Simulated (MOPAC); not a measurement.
# How the settings of MOPAC move a run on SnO

Simulated with MOPAC 23.2.5. This is a test of settings. The cell was built from a prototype and was relaxed with r2SCAN in plane waves (unnamed code). Not every such cell is a known phase. All runs are without spin polarisation.

It is cubic, Pm-3m (No. 221); a = 3.103 Å in the conventional setting, 14.94 Å³ an atom. Around Sn lie 8 O at 2.69 Å; around O lie 8 Sn at 2.69 Å.

The base run uses PM7 on a cluster of 54 atoms.

```
PM7 1SCF GRADIENTS AUX(PRECISION=6) THREADS=1
crystal as a cluster of 3x3x3 conventional cells

Sn 0.000000 1 0.000000 1 0.000000 1
O 1.551703 1 1.551703 1 1.551703 1
Sn 0.000000 1 0.000000 1 3.103407 1
O 1.551703 1 1.551703 1 4.655110 1
Sn 0.000000 1 0.000000 1 6.206814 1
O 1.551703 1 1.551703 1 7.758517 1
Sn 0.000000 1 3.103407 1 0.000000 1
O 1.551703 1 4.655110 1 1.551703 1
Sn 0.000000 1 3.103407 1 3.103407 1
O 1.551703 1 4.655110 1 4.655110 1
Sn 0.000000 1 3.103407 1 6.206814 1
O 1.551703 1 4.655110 1 7.758517 1
Sn 0.000000 1 6.206814 1 0.000000 1
O 1.551703 1 7.758517 1 1.551703 1
Sn 0.000000 1 6.206814 1 3.103407 1
O 1.551703 1 7.758517 1 4.655110 1
Sn 0.000000 1 6.206814 1 6.206814 1
O 1.551703 1 7.758517 1 7.758517 1
Sn 3.103407 1 0.000000 1 0.000000 1
O 4.655110 1 1.551703 1 1.551703 1
Sn 3.103407 1 0.000000 1 3.103407 1
O 4.655110 1 1.551703 1 4.655110 1
Sn 3.103407 1 0.000000 1 6.206814 1
[... 17 lines left out ...]
Sn 6.206814 1 0.000000 1 6.206814 1
O 7.758517 1 1.551703 1 7.758517 1
Sn 6.206814 1 3.103407 1 0.000000 1
O 7.758517 1 4.655110 1 1.551703 1
Sn 6.206814 1 3.103407 1 3.103407 1
O 7.758517 1 4.655110 1 4.655110 1
Sn 6.206814 1 3.103407 1 6.206814 1
O 7.758517 1 4.655110 1 7.758517 1
Sn 6.206814 1 6.206814 1 0.000000 1
O 7.758517 1 7.758517 1 1.551703 1
Sn 6.206814 1 6.206814 1 3.103407 1
O 7.758517 1 7.758517 1 4.655110 1
Sn 6.206814 1 6.206814 1 6.206814 1
O 7.758517 1 7.758517 1 7.758517 1
Tv 9.310220 1 0.000000 1 0.000000 1
Tv 0.000000 1 9.310220 1 0.000000 1
Tv 0.000000 1 0.000000 1 9.310220 1
```

Command: `mopac run.mop`. It took 3.1 s on 1 thread of Arm Neoverse V2, on a shared host, peak memory 0.024 GiB.

It converged with a gap of 5.82 eV. MOPAC's gap is a Hartree-Fock orbital gap, usually far wider than a measured one, and its energy is the heat of formation.

Each further run moved one setting: CUTOFP (reach of the lattice sums in Å); method (Hamiltonian); ITRY (limit on SCF cycles); cluster (size of the cluster in conventional cells). Changes are from the base run, which isn't itself converged in every setting; energies of another Hamiltonian, functional, basis or charge aren't compared.

| setting | how it ended | gap change (eV) | energy change (meV/atom) | time (s) |
| --- | --- | --- | --- | --- |
| CUTOFP = 10 | converged | -0.06 | -59.8 | 1.9 |
| CUTOFP = 40 | refused | – | – | 0.04 |
| method = RM1 | refused | – | – | 0.04 |
| method = MNDOD | refused | – | – | 0.04 |
| ITRY = 3 (poor on purpose) | not converged | – | – | 0.46 |
| cluster = 1x1x1 (poor on purpose) | refused | – | – | 0.04 |

With method = RM1 nothing was computed: the Hamiltonian has no parameters for an element here. With method = MNDOD nothing was computed: the Hamiltonian has no parameters for an element here. With ITRY = 3 the cycle ended unconverged. With cluster = 1x1x1 nothing was computed: the program stopped at its input check.

The end of the log, shortened, for CUTOFP = 40:

```
    NO.       ATOM           X           Y           Z
 General Reference for PM7:
 "Optimization of Parameters for Semiempirical Methods VI: More Modifications to the
           Empirical Formula: O27 Sn27  =    54 atoms
          Excessive size of lattice vector summation
          To avoid this problem, pack atoms more tightly in the central unit cell (try MAKPOL)
          To over-ride this safety check, add keyword 'GEO-OK'
 *     Error and normal termination messages reported in this calculation     *
 * Excessive size of lattice vector summation                                 *
 * JOB ENDED NORMALLY                                                         *
 TOTAL JOB TIME:             0.00 SECONDS
 == MOPAC DONE ==
```

Spin-orbit coupling is left out, which matters wherever the heavy atoms make up the band edges.
